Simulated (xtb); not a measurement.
# doublet C3H9SSi: levels of theory compared

Wanted: a comparison of 3 runs (GFN2-xTB, GFN0-xTB, GFN1-xTB) of doublet C3H9SSi. 

The results are computed with xtb 6.7.1.

1 further run of the same task is left out (it didn't finish).

## (1) The system as given

The species is C3H9SSi (14 atoms), meant as a doublet with charge 0. SMILES of the parent species: `CCS[SiH-]C`. The coordinates come from a GFN2-xTB relaxation. This is one conformer, not always the lowest. That shape belongs to the parent species and isn't relaxed for this state.

Bond lengths: C1–C2 1.517 Å, C2–S3 1.818 Å, S3–Si4 2.254 Å, Si4–C5 1.920 Å, C1–H6 1.089 Å, C1–H7 1.094 Å, C1–H8 1.089 Å, C2–H9 1.094 Å, C2–H10 1.095 Å, Si4–H11 1.497 Å, C5–H12 1.096 Å, C5–H13 1.091 Å, C5–H14 1.093 Å. Some angles: C1–C2–S3 111.2°, C2–S3–Si4 103.6°, S3–Si4–C5 101.9°, C1–C2–H9 110.2°, C1–C2–H10 110.5°, S3–C2–H9 108.3°, S3–C2–H10 107.9°, C2–C1–H6 110.0°, C2–C1–H7 110.9°, C2–C1–H8 109.9°.

## (2) Energy and gradient at GFN2-xTB (run 1)

Input file mol.coord:

```
$coord
     -4.033166878744      1.854501629663      1.652546598724  c
     -1.937592887363      0.295855522071      0.468916640565  c
      0.421484514837     -0.593222825043      2.801613466064  s
      3.173719437264     -2.973276187225      0.586703269913  si
      4.406482274664     -0.604731257141     -1.870243048281  c
     -3.254410742786      3.579632608834      2.461047023884  h
     -5.461119527556      2.358075847353      0.246231314039  h
     -4.931485986607      0.787959102185      3.165858176586  h
     -0.998436797946      1.377648139375     -1.022738675909  h
     -2.704292570646     -1.442409053666     -0.352944148296  h
      1.190357383163     -4.247442924015     -0.975873468018  h
      2.948482980470      0.325108482481     -3.009143189070  h
      5.520381338824      0.880763552166     -0.974626248776  h
      5.659635256948     -1.598481534298     -3.177366608685  h
$end
```

On the command line:

```bash
$ xtb mol.coord --grad --uhf 1 --gfn 2 > out.txt
```

Output:

```text
* xtb version 6.7.1
[...]
          :  # basis functions                  41          :
[...]
          :  # electrons                        31          :
[...]
          :  Hamiltonian                  GFN2-xTB          :
[...]
          :  net charge                          0          :
          :  unpaired electrons                  1          :
[...]
   *** convergence criteria satisfied after 14 iterations ***
[...]
         ::                     SUMMARY                     ::
         :::::::::::::::::::::::::::::::::::::::::::::::::::::
         :: total energy             -15.929566809323 Eh    ::
         :: gradient norm              0.049628263421 Eh/a0 ::
         :: HOMO-LUMO gap              3.278875221521 eV    ::
         ::.................................................::
         :: SCC energy               -16.104998718401 Eh    ::
         :: -> isotropic ES            0.019274818782 Eh    ::
         :: -> anisotropic ES          0.000929657114 Eh    ::
         :: -> anisotropic XC          0.008030550016 Eh    ::
         :: -> dispersion             -0.009534844397 Eh    ::
         :: repulsion energy           0.175431909079 Eh    ::
         :: add. restraining           0.000000000000 Eh    ::
         :: total charge               0.000000000000 e     ::
         :::::::::::::::::::::::::::::::::::::::::::::::::::::
[...]
        16        1.0000           -0.3255412              -8.8584 (HOMO)
        17                         -0.2050448              -5.5796 (LUMO)
[...]
          | TOTAL ENERGY              -15.929566809323 Eh   |
          | GRADIENT NORM               0.049628263421 Eh/α |
          | HOMO-LUMO GAP               3.278875221521 eV   |
           -------------------------------------------------
[...]
```

Standard error:

```text
normal termination of xtb
```

Wall time 0.034 s (1 thread of Intel Xeon 6975P-C (Granite Rapids), shared host).

## (3) Energy and gradient at GFN0-xTB (run 2)

Input file start.xyz:

```xyz
14

C     -2.13426     0.98136     0.87449
C     -1.02533     0.15656     0.24814
S      0.22304    -0.31392     1.48255
Si     1.67946    -1.57339     0.31047
C      2.33181    -0.32001    -0.98969
H     -1.72216     1.89426     1.30233
H     -2.88990     1.24784     0.13030
H     -2.60963     0.41697     1.67530
H     -0.52835     0.72902    -0.54121
H     -1.43105    -0.76329    -0.18677
H      0.62991    -2.24765    -0.51641
H      1.56027     0.17204    -1.59237
H      2.92126     0.46608    -0.51575
H      2.99495    -0.84588    -1.68139
```

On the command line:

```bash
$ xtb -u 1 --grad --gfn 0 -- start.xyz > start.out 2> xtb.err
```

Output:

```text
* xtb version 6.7.1
[...]
          :  # basis functions                  50          :
[...]
          :  # electrons                        31          :
[...]
 Zeroth order Hamiltonian       ...        0 min,  0.000 sec (  8.860%)
[...]
         ::                     SUMMARY                     ::
         :::::::::::::::::::::::::::::::::::::::::::::::::::::
         :: total energy             -16.376247184290 Eh    ::
         :: gradient norm              0.060466418233 Eh/a0 ::
         :: HOMO-LUMO gap              2.254925428976 eV    ::
         ::.................................................::
         :: H0 energy                -16.512872575761 Eh    ::
         :: repulsion energy           0.193688610078 Eh    ::
         :: electrostat energy        -0.052916130140 Eh    ::
         :: -> Gsolv                   0.000000000000 Eh    ::
         ::    -> Gsasa                0.000000000000 Eh    ::
         ::    -> Gshift               0.000000000000 Eh    ::
         :: dispersion energy         -0.004147088468 Eh    ::
         :: short-range corr.          0.000000000000 Eh    ::
         :: add. restraining           0.000000000000 Eh    ::
         :: total charge               0.000000000000 e     ::
         :::::::::::::::::::::::::::::::::::::::::::::::::::::
[...]
        16        1.0000           -0.3378730              -9.1940 (HOMO)
        17                         -0.2550061              -6.9391 (LUMO)
[...]
          | TOTAL ENERGY              -16.376247184290 Eh   |
          | GRADIENT NORM               0.060466418233 Eh/α |
          | HOMO-LUMO GAP               2.254925428976 eV   |
           -------------------------------------------------
[...]
```

Standard error:

```text
normal termination of xtb
```

Wall time 0.038 s (1 thread of Intel Xeon 6975P-C (Granite Rapids), shared host).

## (4) Energy and gradient at GFN1-xTB (run 3)

Input file in.coord:

```
$coord angs
    -2.1342600     0.9813600     0.8744900  C
    -1.0253300     0.1565600     0.2481400  C
     0.2230400    -0.3139200     1.4825500  S
     1.6794600    -1.5733900     0.3104700  Si
     2.3318100    -0.3200100    -0.9896900  C
    -1.7221600     1.8942600     1.3023300  H
    -2.8899000     1.2478400     0.1303000  H
    -2.6096300     0.4169700     1.6753000  H
    -0.5283500     0.7290200    -0.5412100  H
    -1.4310500    -0.7632900    -0.1867700  H
     0.6299100    -2.2476500    -0.5164100  H
     1.5602700     0.1720400    -1.5923700  H
     2.9212600     0.4660800    -0.5157500  H
     2.9949500    -0.8458800    -1.6813900  H
$end
```

On the command line:

```bash
$ xtb in.coord --uhf 1 --gfn 1 --grad > run.log
```

Output:

```text
* xtb version 6.7.1
[...]
          :  # basis functions                  50          :
[...]
          :  # electrons                        31          :
[...]
          :  Hamiltonian                  GFN1-xTB          :
[...]
          :  net charge                          0          :
          :  unpaired electrons                  1          :
[...]
   *** convergence criteria satisfied after 10 iterations ***
[...]
         ::                     SUMMARY                     ::
         :::::::::::::::::::::::::::::::::::::::::::::::::::::
         :: total energy             -16.694934716456 Eh    ::
         :: gradient norm              0.065910581970 Eh/a0 ::
         :: HOMO-LUMO gap              3.756555773167 eV    ::
         ::.................................................::
         :: SCC energy               -16.861985049514 Eh    ::
         :: -> electrostatic           0.006422526114 Eh    ::
         :: repulsion energy           0.172699227698 Eh    ::
         :: dispersion energy         -0.005648894640 Eh    ::
         :: halogen bond corr.         0.000000000000 Eh    ::
         :: add. restraining           0.000000000000 Eh    ::
         :: total charge              -0.000000000000 e     ::
         :::::::::::::::::::::::::::::::::::::::::::::::::::::
[...]
        16        1.0000           -0.3409007              -9.2764 (HOMO)
        17                         -0.2028498              -5.5198 (LUMO)
[...]
          | TOTAL ENERGY              -16.694934716456 Eh   |
          | GRADIENT NORM               0.065910581970 Eh/α |
          | HOMO-LUMO GAP               3.756555773167 eV   |
           -------------------------------------------------
[...]
```

Standard error:

```text
normal termination of xtb
```

Wall time 0.034 s (1 thread of Intel Xeon 6975P-C (Granite Rapids), shared host).

## (5) The series

| run | level | energy (Eh) | dipole moment (D) | HOMO energy (eV) | LUMO energy (eV) | wall time |
| --- | --- | --- | --- | --- | --- | --- |
| 1 | GFN2-xTB | -15.929567 | 2.96 | -8.86 | -5.58 | 0.034 s |
| 2 | GFN0-xTB | -16.376247 | 3.28 | -9.19 | -6.94 | 0.038 s |
| 3 | GFN1-xTB | -16.694935 | 1.99 | -9.28 | -5.52 | 0.034 s |

## (6) Results

| quantity | value |
| --- | --- |
| run 3: total energy | -16.69493 Eh |
| run 3: dipole moment | 1.99 D |
| run 3: HOMO energy (partly filled) | -9.28 eV |
| run 3: LUMO energy | -5.52 eV |
| run 3: dispersion energy | -14.83 kJ/mol |
| run 3: largest force on an atom | 2.739 eV/Å |

The dipole moment (its size) runs from 1.99 D (GFN1-xTB) to 3.28 D (GFN0-xTB). Force-field and semi-empirical energies have zeros of their own, so their totals don't compare. All runs together took 0.11 s, the longest 0.038 s.
